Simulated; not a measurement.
# InRh: the cost of one run

Computed with an electronic-structure code (DFT r2SCAN, scalar-relativistic, plane waves, PAW, unless a step's input says otherwise).

### 1 The system as given

The structure is cubic, space group Pm-3m (No. 221). Conventional cell: a = 3.196 Å, b = 3.196 Å, c = 3.196 Å, α = 90.00°, β = 90.00°, γ = 90.00°. In (site symmetry m-3m) has 8 Rh at 2.77 Å in its first shell of neighbours. Around Rh (site symmetry m-3m) lie 8 In at 2.77 Å.

Coordinates:

```xyz
2
Lattice="3.1960 0.0000 0.0000 0.0000 3.1960 0.0000 0.0000 0.0000 3.1960" Properties=species:S:1:pos:R:3 pbc="T T T"
In    1.5980    1.5980    1.5980
Rh    0.0000    0.0000    0.0000
```

The cell is taken as given, not relaxed at this level.

### 2 The reference cell

The reference gives a free energy of -12028.1302 eV, pressure 1.35 GPa, largest force 0.000 eV/Å and gap on the mesh none (metal). It was computed beforehand with the settings of the runs below.

### 3 Next: a two-dimensional strain map

The cell is strained by p along both x and y and by q along z, with fractional coordinates fixed.

### 4 At p = -0.050, q = -0.050

File input.yaml:

```yaml
crystal:
  lattice:
    - [3.0362, 0.0, 0.0]
    - [0.0, 3.0362, 0.0]
    - [0.0, 0.0, 3.0362]
  atoms:
    - { symbol: In, position: [0.5, 0.5, 0.5] }
    - { symbol: Rh, position: [0.0, 0.0, 0.0] }
basis:
  ecutwfc: 500
kpoints:
  mp_grid: { grid: [16, 16, 16] }
hamiltonian:
  xc: r2scan
scf:
  occupations: { method: gaussian, width: 0.15 }
output:
  forces: true
  stress: true
  eigenvalues: true
```

Command:

```sh
dft run input.yaml --threads 1 --pin off --max-ram 2560MiB --backend cpu --events-out ev --progress --plain --runs-dir out
```

Q: Estimate wall time and peak memory on 1 thread of Arm Neoverse V1, shared host.

About 13 s, with a peak of 0.43 GiB.
